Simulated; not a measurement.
What does this script print? It uses the DFT code, driven from Python.

The script, `ch3bfn.py`:
```python
import dft as az

config = {
    "basis": "def2-TZVP",
    "functional": "r2scan",
}


def single_point(molecule, charge=0, unpaired=0):
    calc = (
        molecule.calculation()
        .basis(gaussian=config["basis"])
        .functional(config["functional"])
    )
    if charge:
        calc = calc.charge(charge)
    if unpaired:
        calc = calc.spin("collinear", total=unpaired)
    report = calc.run(threads=1).report
    if report["published_state_doubts"]:
        print("  doubts:", report["published_state_doubts"])
    return report["free_energy_ev"]

GEOMETRY = """
C    -0.67550    0.95180    0.06040
N     0.18670    0.33090    0.66090
B     0.74370   -0.94590    0.09810
F     0.39790   -1.47920   -1.15380
H    -1.12500    0.66010   -0.92380
H    -1.10870    1.92570    0.48790
H     1.64210   -1.51150    0.72450
"""

def without(molecule, index):
    rest = az.Crystal.molecule()
    for i, site in enumerate(molecule.cartesian_sites):
        if i != index:
            rest = rest.atom(site.symbol, site.position_ang)
    return rest


def main() -> None:
    ch3bfn = az.Crystal.molecule()
    for line in GEOMETRY.strip().splitlines():
        symbol, *xyz = line.split()
        ch3bfn = ch3bfn.atom(symbol, [float(v) for v in xyz])

    whole = single_point(ch3bfn, 0)
    hydrogen = single_point(az.Crystal.molecule().atom("H", (0, 0, 0)), 0, 1)
    print(f"E(molecule) = {whole:.5f} eV, E(H) = {hydrogen:.5f} eV")
    for index in [5, 6]:
        radical = single_point(without(ch3bfn, index), 0, 1)
        print(f"H{index}: homolysis {96.485332 * (radical + hydrogen - whole):.1f} kJ/mol")
        anion = single_point(without(ch3bfn, index), -1)
        print(f"H{index}: loss of a proton {96.485332 * (anion - whole):.1f} kJ/mol")


if __name__ == "__main__":
    main()
```

```console
$ python ch3bfn.py
E(molecule) = -5968.95189 eV, E(H) = -13.60370 eV
H5: homolysis 407.7 kJ/mol
H5: loss of a proton 1725.5 kJ/mol
H6: homolysis 448.4 kJ/mol
H6: loss of a proton 1776.6 kJ/mol
```

The settings weren't tested for convergence. The geometry is a force-field or estimated start, not a minimum of this method, and the basis set is short of its limit. All parts are taken at fixed geometry, without zero-point energy. Anions want diffuse functions, which this basis lacks. Finished in 30 s on 1 thread of Arm Neoverse V2, with other jobs on the host, peak memory 0.31 GiB.
